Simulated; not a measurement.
# Ti2Ag: one candidate of a structure search

Aim: relax a trial structure of Ti2Ag and see where it ends.

Computed with an electronic-structure code (DFT PBE, scalar-relativistic, plane waves, PAW, unless a step's input says otherwise).

**1. The system as given**

Symmetry: I4/mcm, No. 140, tetragonal system. The conventional cell has a = 5.925 Å, b = 5.925 Å, c = 4.837 Å, α = 90.00°, β = 90.00°, γ = 90.00°. Around Ti (site symmetry m2m) lie 4 Ag at 2.54 Å and 3 Ti at 2.66 to 2.86 Å. Ag (site symmetry 422) is surrounded by 2 Ag at 2.42 Å and 8 Ti at 2.54 Å.

Structure file:

```
CELL_PARAMETERS angstrom
-2.96256 2.96256 2.41828
2.96256 -2.96256 2.41828
2.96256 2.96256 -2.41828
ATOMIC_POSITIONS crystal
Ti 0.15900 0.65900 0.81800
Ti 0.65900 0.84100 0.50000
Ti 0.84100 0.34100 0.18200
Ti 0.34100 0.15900 0.50000
Ag 0.75000 0.75000 0.00000
Ag 0.25000 0.25000 0.00000
```

The cell is invented: species swapped into a database cell of MnSn2 (I4/mcm, No. 140), with Ag on the Mn sites and Ti on the Sn sites. Its size is a rough estimate.

**2. Probe: one point on a coarse mesh**

Contents of input.yaml:

```yaml
crystal:
  lattice:
    - [-2.96255575, 2.96255575, 2.41827652]
    - [2.96255575, -2.96255575, 2.41827652]
    - [2.96255575, 2.96255575, -2.41827652]
  atoms:
    - { symbol: Ti, position: [0.15900001, 0.65900001, 0.81800002] }
    - { symbol: Ti, position: [0.65900001, 0.84099999, 0.5] }
    - { symbol: Ti, position: [0.84099999, 0.34099999, 0.18199998] }
    - { symbol: Ti, position: [0.34099999, 0.15900001, 0.5] }
    - { symbol: Ag, position: [0.75, 0.75, 0.0] }
    - { symbol: Ag, position: [0.25, 0.25, 0.0] }
basis:
  ecutwfc: 420
kpoints:
  mp_grid: { grid: [4, 4, 4] }
hamiltonian:
  xc: pbe
scf:
  occupations: { method: gaussian, width: 0.1 }
  lower_state_search: "off"
output:
  forces: true
  stress: true
  eigenvalues: true
```

Command:

```
dft run input.yaml --threads 1 --pin off --max-ram 2560MiB --backend cpu --events-out ev --progress --plain --runs-dir out
```

What it wrote (excerpt; [...] marks lines left out):

```text
Warning: RAYON_NUM_THREADS=1 ignored (pool sized by the plan → 1); use --threads N
[...]
Pseudopotentials: kind: paw
Pseudopotential: Ti, paw, valence charge 12, recommended cutoff 420 eV (normal), Ti.paw
Pseudopotential: Ag, paw, valence charge 19, recommended cutoff 420 eV (normal), Ag.paw
Functional definition: PBE
[...]
Crystal: 6 atoms, lattice volume = 84.898 Å³
Basis set: ecut = 420 eV, 1605 PW (Γ), exchange–correlation on 72×72×72 points (8 copies of the dense FFT grid, shifted against one another)
Bands: 52, of which v1, the nominal top of the filled ones, is band 43 counted from 1 (42 counted from 0)
Symmetry: 16 space group operations
Space group: I4/mcm (ITA 140), of the structure as read, at distance tolerance 4.4e-5 Å
[...]
SCF converged after 7 iterations
Free energy (F): -25175.270991 eV
[...]
E sigma→0 (E₀):  -25175.257710 eV
Entropy (-TS):   -0.026561 eV (-4.427 meV/atom)
Fermi energy:    18.801299 eV
[...]
--- Forces (eV/Å), atoms counted from 1 ---
  atom   1  Ti    -1.35750675    -1.35750675    -0.00000000
  atom   2  Ti     1.35750675    -1.35750675     0.00000000
  atom   3  Ti     1.35750675     1.35750675    -0.00000000
  atom   4  Ti    -1.35750675     1.35750675    -0.00000000
  atom   5  Ag     0.00000000    -0.00000000     0.00000000
  atom   6  Ag    -0.00000000     0.00000000    -0.00000000
[...]
--- Stress (GPa, compression-positive) ---
       46.637889      -0.000000      -0.000000
       -0.000000      46.637889       0.000000
       -0.000000       0.000000      51.762110
  P = ⅓ Tr σ = 48.3460 GPa (483.460 kbar)
--- Band table (eV; the first three rows and the last of 13) ---
[...]
```

It took 2.9 s on 1 thread of Arm Neoverse V2, shared host; peak memory 0.37 GiB.

The probe gives pressure 48.3 GPa, largest force 1.92 eV/Å, gap on this mesh none (metal). A cheap, loose relaxation comes first.

**3. Coarse relaxation**

Changes to input.yaml since step 2:

```diff
@@ -25 +25,6 @@
   eigenvalues: true
+relax:
+  adjacent_minimum: "off"
+  f_tol: 0.04
+  max_steps: 70
+  cell: { stress_tol: 0.4 }
```

Command:

```
dft run input.yaml --threads 1 --pin off --max-ram 2560MiB --backend cpu --events-out ev --progress --plain --runs-dir out
```

What it wrote:

```text
Warning: RAYON_NUM_THREADS=1 ignored (pool sized by the plan → 1); use --threads N
Engine: dft, aarch64-unknown-linux-gnu
[... 4 set-up lines as earlier in the session ...]
  parameter kappa = 0.804
  parameter beta = 0.06672455060314922
  exchange = pbe_x(kappa = kappa, mu = beta*pi^2/3)
  correlation = pbe_c(beta = beta)
Crystal: 6 atoms, lattice volume = 84.898 Å³
Basis set: ecut = 420 eV, 1605 PW (Γ), exchange–correlation on 72×72×72 points (8 copies of the dense FFT grid, shifted against one another)
Bands: 52, of which v1, the nominal top of the filled ones, is band 43 counted from 1 (42 counted from 0)
[... 2 set-up lines as earlier in the session ...]
k-points: 13 of 64
Non-local potential: Ti, projectors of the file, l = 0: 3, l = 1: 2, l = 2: 3, l = 3: 1
Non-local potential: Ag, projectors of the file, l = 0: 3, l = 1: 2, l = 2: 2, l = 3: 1
PAW form: soft (Blöchl's): semilocal exchange-correlation on the pseudo side does not see the compensation charge
PAW one-centre angular grid: Ti, 590 points (default); XC on 64 Gauss nodes
PAW one-centre angular grid: Ag, 590 points (default); XC on 64 Gauss nodes
Initial density: superposition of atomic densities (neutral atoms: chi_scale 0, normalization atom), corrected by the library's trained network
Initial wavefunctions: pseudopotential atomic-orbital guess
Functional: x = pbe(κ = 0.804, μ = 0.2195149727645171), c = pbe(β = 0.06672455060314922)
SCF iter   1: F=—  HF=-25175.289266 eV  |F-HF|=—  |Δ(HF+E_count)|=         —  Δρ=1.06e-2  dr2=1.03e-1  ethr=1.77e-3  ⟨swp⟩=4.5  Hψ=2003  notcnv=0
preconditioner: auto → Kerker (q_TF=auto, 2.734 Å⁻¹)  [metal: Δε(μ)=0.043 eV  Ē_g=5.904 eV  σ=0.100 eV  W_gap=0.24  n_scr=34 (ndim 8)  ℏωp=24.8 eV  f_vac=0.000  D(μ)=5.13/eV (n_scr^D=46)]
SCF iter   2: F=—  HF=-25175.276296 eV  |F-HF|=—  |Δ(HF+E_count)|=   1.30e-2  Δρ=5.63e-3  dr2=3.09e-2  ethr=1.20e-4  ⟨swp⟩=2.0  Hψ=862  notcnv=0  defer=23
SCF iter   3: F=—  HF=-25175.271298 eV  |F-HF|=—  |Δ(HF+E_count)|=   5.00e-3  Δρ=1.10e-3  dr2=1.58e-3  ethr=3.59e-5  ⟨swp⟩=2.0  Hψ=783  notcnv=0  defer=23
SCF iter   4: F=—  HF=-25175.271019 eV  |F-HF|=—  |Δ(HF+E_count)|=   2.79e-4  Δρ=2.42e-4  dr2=4.98e-5  ethr=1.83e-6  ⟨swp⟩=2.0  Hψ=879  notcnv=0  defer=23
SCF iter   5: F=—  HF=-25175.270991 eV  |F-HF|=—  |Δ(HF+E_count)|=   2.80e-5  Δρ=6.48e-5  dr2=3.94e-6  ethr=5.79e-8  ⟨swp⟩=2.0  Hψ=1145  notcnv=0  defer=23
SCF iter   6: F=—  HF=-25175.270991 eV  |F-HF|=—  |Δ(HF+E_count)|=   6.39e-7  Δρ=1.87e-5  dr2=2.33e-7  ethr=4.58e-9  ⟨swp⟩=2.0  Hψ=901  notcnv=0  defer=23
SCF iter   7: F=-25175.270991 eV  HF=-25175.270991 eV  |F-HF|=4.02e-9  |Δ(HF+E_count)|=   3.03e-8  Δρ=3.99e-6  dr2=1.13e-8  ethr=1.16e-10  ⟨swp⟩=8.3  Hψ=2502  notcnv=0
SCF 1 converged in 7 iterations: F = -25175.270991 eV  dr2 = 1.13e-8
relax step   1: F+E_penalty+E_count = -25175.27099051 eV  Δ(F+E_penalty+E_count) = +0.000e0 eV  max|allowed force component| = 1.358e0 eV/Å  Δτ_max = 0.0000 Å  P = +48.346 GPa  Ω = 84.898 Å³  (7 SCF iters, dr2 threshold 1.00e-7 eV, accepted)
Crystal: 6 atoms, lattice volume = 97.211 Å³
Basis set: ecut = 420 eV, 1945 PW (Γ), exchange–correlation on 72×72×72 points (8 copies of the dense FFT grid, shifted against one another)
Initial density: handed on by an earlier stage of this run
Initial wavefunctions: those handed on with the density
iter 1 solved again at ethr=2.16e-3 eV; its pass at ethr=3.10e-3 eV (dr2=1.86e0 eV) is discarded
SCF iter   1: F=—  HF=-25178.237620 eV  |F-HF|=—  |Δ(HF+E_count)|=         —  Δρ=3.07e-2  dr2=1.87e0  ethr=2.16e-3  ⟨swp⟩=1.0  Hψ=3614  notcnv=0
preconditioner: auto → Kerker (q_TF=auto, 2.673 Å⁻¹)  [metal: Δε(μ)=0.060 eV  Ē_g=5.796 eV  σ=0.100 eV  W_gap=0.32  n_scr=34 (ndim 8)  ℏωp=23.2 eV  f_vac=0.000  D(μ)=8.30/eV (n_scr^D=102)]
SCF iter   2: F=—  HF=-25177.936650 eV  |F-HF|=—  |Δ(HF+E_count)|=   3.01e-1  Δρ=1.27e-2  dr2=4.04e-1  ethr=2.16e-3  ⟨swp⟩=2.4  Hψ=1001  notcnv=0
SCF iter   3: F=—  HF=-25177.850493 eV  |F-HF|=—  |Δ(HF+E_count)|=   8.62e-2  Δρ=4.27e-3  dr2=3.54e-2  ethr=4.69e-4  ⟨swp⟩=2.0  Hψ=956  notcnv=0  defer=7
SCF iter   4: F=—  HF=-25177.841618 eV  |F-HF|=—  |Δ(HF+E_count)|=   8.87e-3  Δρ=9.56e-4  dr2=7.90e-4  ethr=4.11e-5  ⟨swp⟩=2.0  Hψ=888  notcnv=0  defer=7
SCF iter   5: F=—  HF=-25177.841452 eV  |F-HF|=—  |Δ(HF+E_count)|=   1.66e-4  Δρ=2.94e-4  dr2=7.87e-5  ethr=9.19e-7  ⟨swp⟩=2.0  Hψ=1177  notcnv=0  defer=7
SCF iter   6: F=—  HF=-25177.841428 eV  |F-HF|=—  |Δ(HF+E_count)|=   2.42e-5  Δρ=7.33e-5  dr2=4.00e-6  ethr=9.15e-8  ⟨swp⟩=2.8  Hψ=1277  notcnv=0  defer=7
SCF iter   7: F=—  HF=-25177.841428 eV  |F-HF|=—  |Δ(HF+E_count)|=   2.30e-7  Δρ=2.37e-5  dr2=6.34e-7  ethr=6.98e-10  ⟨swp⟩=9.4  Hψ=3011  notcnv=0
SCF iter   8: F=-25177.841428 eV  HF=-25177.841428 eV  |F-HF|=4.97e-9  |Δ(HF+E_count)|=   7.74e-8  Δρ=4.04e-6  dr2=1.26e-8  ethr=6.98e-10  ⟨swp⟩=4.1  Hψ=2003  notcnv=0
SCF 2 converged in 8 iterations: F = -25177.841428 eV  dr2 = 1.26e-8
relax step   2: F+E_penalty+E_count = -25177.84142761 eV  Δ(F+E_penalty+E_count) = -2.570e0 eV  max|allowed force component| = 4.292e-1 eV/Å  Δτ_max = 0.0572 Å  P = +15.019 GPa  Ω = 97.211 Å³  energy of the carried Pulay correction = -4.030e-3 eV  (8 SCF iters, dr2 threshold 6.00e-7 eV, accepted)
Crystal: 6 atoms, lattice volume = 104.067 Å³
Basis set: ecut = 420 eV, 2065 PW (Γ), exchange–correlation on 72×72×72 points (8 copies of the dense FFT grid, shifted against one another)
iter 1 solved again at ethr=5.23e-4 eV; its pass at ethr=3.10e-3 eV (dr2=4.50e-1 eV) is discarded
SCF iter   1: F=—  HF=-25178.376435 eV  |F-HF|=—  |Δ(HF+E_count)|=         —  Δρ=1.49e-2  dr2=4.55e-1  ethr=5.23e-4  ⟨swp⟩=1.0  Hψ=3048  notcnv=0
preconditioner: auto → Kerker (q_TF=auto, 2.643 Å⁻¹)  [metal: Δε(μ)=0.036 eV  Ē_g=5.201 eV  σ=0.100 eV  W_gap=0.20  n_scr=34 (ndim 8)  ℏωp=22.4 eV  f_vac=0.000  D(μ)=8.86/eV (n_scr^D=102)]
SCF iter   2: F=—  HF=-25178.304021 eV  |F-HF|=—  |Δ(HF+E_count)|=   7.24e-2  Δρ=5.93e-3  dr2=9.24e-2  ethr=5.23e-4  ⟨swp⟩=2.1  Hψ=981  notcnv=0
SCF iter   3: F=—  HF=-25178.284713 eV  |F-HF|=—  |Δ(HF+E_count)|=   1.93e-2  Δρ=2.07e-3  dr2=9.31e-3  ethr=1.07e-4  ⟨swp⟩=2.0  Hψ=823  notcnv=0
SCF iter   4: F=—  HF=-25178.282527 eV  |F-HF|=—  |Δ(HF+E_count)|=   2.19e-3  Δρ=4.85e-4  dr2=2.19e-4  ethr=1.08e-5  ⟨swp⟩=2.0  Hψ=895  notcnv=0
SCF iter   5: F=—  HF=-25178.282489 eV  |F-HF|=—  |Δ(HF+E_count)|=   3.76e-5  Δρ=1.52e-4  dr2=2.79e-5  ethr=2.55e-7  ⟨swp⟩=2.1  Hψ=1211  notcnv=0
SCF iter   6: F=-25178.282484 eV  HF=-25178.282484 eV  |F-HF|=1.99e-7  |Δ(HF+E_count)|=   4.68e-6  Δρ=2.62e-5  dr2=5.63e-7  ethr=6.98e-10  ⟨swp⟩=8.0  Hψ=3257  notcnv=0
SCF 3 converged in 6 iterations: F = -25178.282484 eV  dr2 = 5.63e-7
relax step   3: F+E_penalty+E_count = -25178.28248411 eV  Δ(F+E_penalty+E_count) = -4.411e-1 eV  max|allowed force component| = 1.806e-1 eV/Å  Δτ_max = 0.0273 Å  P = +4.074 GPa  Ω = 104.067 Å³  energy of the carried Pulay correction = -6.048e-3 eV  (6 SCF iters, dr2 threshold 6.00e-7 eV, accepted)
[... 11 lines left out ...]
relax step   4: F+E_penalty+E_count = -25178.33653863 eV  Δ(F+E_penalty+E_count) = -5.405e-2 eV  max|allowed force component| = 4.214e-2 eV/Å  Δτ_max = 0.0232 Å  P = +0.553 GPa  Ω = 106.824 Å³  energy of the carried Pulay correction = -6.819e-3 eV  (6 SCF iters, dr2 threshold 6.00e-7 eV, accepted)
[... 13 lines left out ...]
relax step   5: F+E_penalty+E_count = -25178.33808871 eV  Δ(F+E_penalty+E_count) = -1.550e-3 eV  max|allowed force component| = 1.127e-2 eV/Å  Δτ_max = 0.0088 Å  P = +0.086 GPa  Ω = 107.214 Å³  energy of the carried Pulay correction = -6.926e-3 eV  (6 SCF iters, dr2 threshold 6.00e-7 eV, accepted)
[... 10 lines left out ...]
relax step   6: F+E_penalty+E_count = -25178.35940638 eV  Δ(F+E_penalty+E_count) = -2.132e-2 eV  max|allowed force component| = 1.153e-2 eV/Å  Δτ_max = 0.0000 Å  P = +0.587 GPa  Ω = 107.214 Å³  stress off target by 6.36e-1 GPa  SCF on the basis re-selected at this cell (its energy is not comparable with the rows above)  (6 SCF iters)
[... 13 lines left out ...]
relax step   7: F+E_penalty+E_count = -25178.36048810 eV  Δ(F+E_penalty+E_count) = -1.082e-3 eV  max|allowed force component| = 2.959e-4 eV/Å  Δτ_max = 0.0021 Å  P = +0.025 GPa  Ω = 107.774 Å³  energy of the carried Pulay correction = -1.235e-4 eV  (6 SCF iters, dr2 threshold 6.00e-7 eV, accepted)
iter 1 solved again at ethr=1.19e-7 eV; its pass at ethr=3.10e-3 eV (dr2=1.03e-4 eV) is discarded
SCF iter   1: F=—  HF=-25178.360592 eV  |F-HF|=—  |Δ(HF+E_count)|=         —  Δρ=7.91e-5  dr2=1.79e-7  ethr=1.19e-7  ⟨swp⟩=3.4  Hψ=3652  notcnv=0
preconditioner: auto → Kerker (q_TF=auto, 2.628 Å⁻¹)  [metal: Δε(μ)=0.093 eV  Ē_g=4.784 eV  σ=0.100 eV  W_gap=0.49  n_scr=34 (ndim 8)  ℏωp=22.0 eV  f_vac=0.000  D(μ)=7.52/eV (n_scr^D=70)]
SCF iter   2: F=—  HF=-25178.360603 eV  |F-HF|=—  |Δ(HF+E_count)|=   1.11e-5  Δρ=4.02e-5  dr2=5.04e-8  ethr=2.08e-10  ⟨swp⟩=2.1  Hψ=1067  notcnv=0
iter 3 did not close the SCF: its close was put off for the readings that it lacked (scf_convergence_deferred on its scf_iter line)
SCF iter   3: F=-25178.360608 eV  HF=-25178.360608 eV  |F-HF|=5.93e-10  |Δ(HF+E_count)|=   5.37e-6  Δρ=1.04e-6  dr2=7.90e-10  ethr=5.86e-11  ⟨swp⟩=1.9  Hψ=821  notcnv=0
iter 4 did not close the SCF: its close was put off for the readings that it lacked (scf_convergence_deferred on its scf_iter line)
SCF iter   4: F=-25178.360608 eV  HF=-25178.360608 eV  |F-HF|=2.11e-10  |Δ(HF+E_count)|=  5.31e-10  Δρ=4.57e-7  dr2=1.90e-10  ethr=1.00e-12  ⟨swp⟩=2.5  Hψ=1182  notcnv=0
iter 5 did not close the SCF: its close was put off for the readings that it lacked (scf_convergence_deferred on its scf_iter line)
SCF iter   5: F=-25178.360608 eV  HF=-25178.360608 eV  |F-HF|=0.00e0  |Δ(HF+E_count)|=  2.40e-10  Δρ=7.90e-8  dr2=7.78e-12  ethr=1.00e-12  ⟨swp⟩=1.0  Hψ=676  notcnv=0
SCF iter   6: F=-25178.360608 eV  HF=-25178.360608 eV  |F-HF|=7.28e-12  |Δ(HF+E_count)|=    0.00e0  Δρ=2.27e-8  dr2=8.20e-13  ethr=1.00e-12  ⟨swp⟩=1.2  Hψ=1408  notcnv=0
SCF 8 converged in 6 iterations: F = -25178.360608 eV  dr2 = 8.20e-13
relax step   8: F+E_penalty+E_count = -25178.36060828 eV  Δ(F+E_penalty+E_count) = -1.202e-4 eV  max|allowed force component| = 2.851e-4 eV/Å  Δτ_max = 0.0000 Å  P = +0.021 GPa  Ω = 107.774 Å³  stress off target by 5.21e-2 GPa  SCF on the basis re-selected at this cell (its energy is not comparable with the rows above)  (6 SCF iters)
basis re-selected at this cell: Δ(F+E_penalty+E_count) = -1.202e-4 eV, ΔP = -0.004 GPa vs the last step (what re-selecting the basis moved, of the pressure what is left beyond the Pulay correction that the steps carried, after the strain that the cell walked since its last selection, with what the two solves' SCF thresholds leave and, on support functions, any second-order correction that the steps lacked; it is no measure of the basis error at this ecutwfc). This SCF's stress stands 5.21e-2 GPa from its target on what of the cell is left free (relax.cell.stress_tol is 4.00e-1 GPa) and its largest allowed force component is 2.85e-4 eV/Å (relax.f_tol is 4.00e-2 eV/Å): within both
SCF converged after 6 iterations
Free energy (F): -25178.360608 eV
Harris-Foulkes:  -25178.360608 eV  (|F-HF|=7.28e-12)
Internal energy: -25178.323012 eV  (E = F + TS)
E sigma→0 (E₀):  -25178.341810 eV
Entropy (-TS):   -0.037597 eV (-6.266 meV/atom)
Fermi energy:    14.112909 eV
--- Per-component energies (eV) ---
  E_band       = -1227.307817
  E_kinetic    = 2137.862114
  E_local      = -8822.672968  (includes V_loc(G=0)·N_el)
  E_nonlocal   = 186.322693
  E_hartree    = 3862.944652
  E_xc         = -760.225212
  E_vxc        = -958.501358  (∫ρ·V_xc dr)
  E_paw        = -11987.790816  (= ΣΔE_a)
  E_vpaw       = -1496.208645  (= ΣTr[D̂ρ^β])
  E_aug_tail   = 0.001104  (compensation charges beyond the density's cutoff)
  E_ewald      = -9794.764579
  E_smearing   = -0.037597  (= −TS)
  E_closure    = 0.000000  (closes the sum)
  Σ components = -25178.360608   (vs F -25178.360608, Δ=0.00e0)
--- Forces (eV/Å), atoms counted from 1 ---
  atom   1  Ti    -0.00028509    -0.00028509    -0.00000000
  atom   2  Ti     0.00028509    -0.00028509     0.00000000
  atom   3  Ti     0.00028509     0.00028509     0.00000000
  atom   4  Ti    -0.00028509     0.00028509     0.00000000
  atom   5  Ag     0.00000000    -0.00000000     0.00000000
  atom   6  Ag     0.00000000    -0.00000000     0.00000000
  max |Σ_I F_I| component: 1.17e-17 eV/Å
--- Stress (GPa, compression-positive) ---
        0.052147      -0.000000       0.000000
       -0.000000       0.052147       0.000000
        0.000000       0.000000      -0.041449
  P = ⅓ Tr σ = 0.0209 GPa (0.209 kbar)
--- Band table (eV; the first three rows and the last of 13) ---
  k-point 0: bands = ["-78.9267", "-78.9028", "-42.8377", "-42.8061", "-42.7557", "-42.7557", "-42.5231", "-42.3570", "-42.3570", "-42.3337", "-42.3337", "-42.2579", "-19.2384", "-19.2322", "-19.1394", "-19.1394", "-19.0816", "-19.0734", "-19.0557", "-19.0063", "-19.0063", "-18.8981", "-18.8031", "-18.8031", "6.7136", "7.6010", "7.6010", "7.6063", "8.3295", "8.6669", "8.9176", "8.9362", "9.4228", "9.6817", "9.6817", "12.9258", "13.1323", "13.3228", "13.3228", "13.5001", "13.5001", "13.7048", "13.8397", "13.8397", "13.8453", "14.2185", "14.7012", "15.1065", "15.4421", "15.4421", "15.6943", "16.3963"]
  k-point 1: bands = ["-78.9267", "-78.9028", "-42.8393", "-42.8059", "-42.7596", "-42.7582", "-42.5192", "-42.3582", "-42.3514", "-42.3337", "-42.3336", "-42.2579", "-19.2440", "-19.2160", "-19.1362", "-19.1315", "-19.0918", "-19.0873", "-19.0666", "-19.0075", "-18.9680", "-18.9044", "-18.8242", "-18.8033", "6.8275", "7.5453", "7.6723", "7.9793", "8.3734", "8.5422", "8.8729", "8.8867", "9.4181", "9.6855", "9.7102", "11.6923", "13.0764", "13.1682", "13.3188", "13.5208", "13.7357", "13.7956", "13.8580", "13.9469", "13.9808", "14.1737", "14.8511", "15.2868", "15.3722", "15.4803", "15.9619", "16.2175"]
  k-point 2: bands = ["-78.9267", "-78.9028", "-42.8420", "-42.8038", "-42.7643", "-42.7608", "-42.5153", "-42.3594", "-42.3459", "-42.3337", "-42.3335", "-42.2579", "-19.2465", "-19.1875", "-19.1406", "-19.1275", "-19.1072", "-19.1060", "-19.0601", "-19.0087", "-18.9295", "-18.9237", "-18.8438", "-18.8034", "6.9024", "7.4883", "7.7483", "8.2113", "8.4244", "8.8363", "8.8377", "9.2389", "9.4262", "9.6764", "9.7273", "9.9789", "13.2048", "13.2188", "13.2387", "13.4526", "13.4793", "13.7923", "13.8426", "14.0739", "14.2301", "14.2978", "15.1031", "15.3204", "15.5406", "15.6120", "15.9561", "16.2890"]
  k-point 12: bands = ["-78.9267", "-78.9028", "-42.8189", "-42.8153", "-42.7769", "-42.7769", "-42.5105", "-42.3461", "-42.3461", "-42.3335", "-42.3335", "-42.2579", "-19.2452", "-19.1536", "-19.1442", "-19.1431", "-19.1261", "-19.1261", "-19.0437", "-18.9666", "-18.9293", "-18.9293", "-18.8421", "-18.8421", "6.9578", "7.6635", "7.6635", "8.1010", "8.5459", "8.7210", "8.7584", "9.4920", "9.7089", "9.7089", "10.1808", "11.2512", "11.2512", "11.5780", "12.9597", "13.3381", "13.9221", "13.9221", "14.2335", "14.2865", "14.6456", "14.8334", "15.1080", "15.1080", "15.6135", "15.8148", "15.8148", "16.0557"]
--- Relaxed structure (6 steps of the walk, 6 accepted, 2 SCFs on fresh bases) ---
  F+E_penalty+E_count = -25178.36060828 eV   max|allowed force component| = 2.851e-4 eV/Å   (the final SCF, on the basis selected at the relaxed cell)
  cell:  # Å, volume = 107.7737 Å³
    - [-3.213483669409264, 3.213483669409264, 2.6091587854543254]
    - [3.213483669409264, -3.213483669409264, 2.6091587854543254]
    - [3.213483669409264, 3.213483669409264, -2.6091587854543254]
  atoms:
    - { symbol: Ti, position: [0.1453399233161295, 0.6453399233161297, 0.7906798466322592] }
    - { symbol: Ti, position: [0.6453399233161294, 0.8546600766838705, 0.49999999999999994] }
    - { symbol: Ti, position: [0.8546600766838705, 0.35466007668387045, 0.2093201533677409] }
    - { symbol: Ti, position: [0.3546600766838704, 0.14533992331612955, 0.49999999999999994] }
    - { symbol: Ag, position: [0.75, 0.75, 9.759160796534147e-19] }
    - { symbol: Ag, position: [0.25, 0.25, 9.759160796534142e-19] }
```

It took 28 s on 1 thread of Arm Neoverse V2, shared host; peak memory 0.4 GiB.

Relaxation path:

| step | E - E(step 1) (eV/cell) | largest force component (eV/Å) | pressure (GPa) | volume (Å³) |
| --- | --- | --- | --- | --- |
| 1 | 0.0000 | 1.3575 | 48.35 | 84.90 |
| 2 | -2.5704 | 0.4292 | 15.02 | 97.21 |
| 3 | -3.0115 | 0.1806 | 4.07 | 104.07 |
| 4 | -3.0655 | 0.0421 | 0.55 | 106.82 |
| 5 | -3.0671 | 0.0113 | 0.09 | 107.21 |
| 6 | -3.0884 | 0.0115 | 0.59 | 107.21 |
| 7 | -3.0895 | 0.0003 | 0.03 | 107.77 |
| 8 | -3.0896 | 0.0003 | 0.02 | 107.77 |

Step 1 is the start. Steps 6, 8 each repeat the geometry before them on a plane-wave basis chosen anew, so the energy can jump there without any move.

Lengths and angles in the start's conventional setting:

|  | before | after | change |
| --- | --- | --- | --- |
| a (Å) | 5.925 | 6.427 | +8.5 % |
| b (Å) | 5.925 | 6.427 | +8.5 % |
| c (Å) | 4.837 | 5.218 | +7.9 % |
| volume (Å³/atom) | 14.15 | 17.96 | +26.9 % |
| shortest distance (Å) | 2.418 | 2.609 | +7.9 % |
| space group (0.01 Å) | I4/mcm | I4/mcm | same |

The run keeps the 16 symmetry operations of the start, so it could not have lowered the symmetry.

(Continued in part 2 of 3.)
